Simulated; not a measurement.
# CHFI2, SMILES FC(I)I: vertical energies of changing the electron count

Run with an electronic-structure code, Python API.

Script `run_ip.py`:
```python
"""Vertical ionisation energy and electron affinity of CHFI2."""

import dft as az


def single_point(molecule, charge=0, unpaired=0):
    calc = molecule.calculation().basis(gaussian="def2-SVPD").correlation("mp2")
    if charge:
        calc = calc.charge(charge)
    if unpaired:
        calc = calc.spin("collinear", total=unpaired)
    return calc.run().report["free_energy_ev"]

GEOMETRY = """
F     1.36840   -0.59550    0.04330
C     0.05830   -0.05900    0.19290
I    -0.02160    1.89640   -0.59520
I    -1.19090   -1.22840   -0.92750
H    -0.16430   -0.08720    1.24510
"""


def main() -> None:
    chfi2 = az.Crystal.molecule()
    for line in GEOMETRY.strip().splitlines():
        symbol, *xyz = line.split()
        chfi2 = chfi2.atom(symbol, [float(v) for v in xyz])

    # delta-SCF style differences, no relaxation
    parent = single_point(chfi2, 0, 0)
    cation = single_point(chfi2, 1, 1)
    print(f"E(N)   = {parent:.5f} eV")
    print(f"E(N-1) = {cation:.5f} eV  (1 unpaired)")
    print(f"vertical ionisation energy {cation - parent:.3f} eV")
    anion = single_point(chfi2, -1, 1)
    print(f"E(N+1) = {anion:.5f} eV  (1 unpaired)")
    print(f"vertical electron affinity {parent - anion:.3f} eV" + ("" if anion < parent else " (unbound in this basis)"))
    print(f"fundamental gap IP - EA = {cation + anion - 2 * parent:.3f} eV")


if __name__ == "__main__":
    main()
```

Output of `python run_ip.py`:
```text
E(N)   = -19909.09189 eV
E(N-1) = -19899.51276 eV  (1 unpaired)
vertical ionisation energy 9.579 eV
E(N+1) = -19909.16484 eV  (1 unpaired)
vertical electron affinity 0.073 eV
fundamental gap IP - EA = 9.506 eV
```

At this unrelaxed geometry removing an electron costs 9.58 eV and adding one releases 0.07 eV.

Caveats:
- Total energies depend on the basis set; only differences at equal settings carry meaning.
- The geometry is a force-field or estimated start, not a minimum of this method, and the basis set is short of its limit. All parts are taken at fixed geometry, without zero-point energy. At an unrelaxed start these energies can be a whole eV from those at the minimum, and a small affinity can change sign.
- def2 sets replace the cores of elements past krypton by effective core potentials.
- The whole script took 46 s on 1 thread of Arm Neoverse V2, with other jobs on the host, peak memory 0.59 GiB.
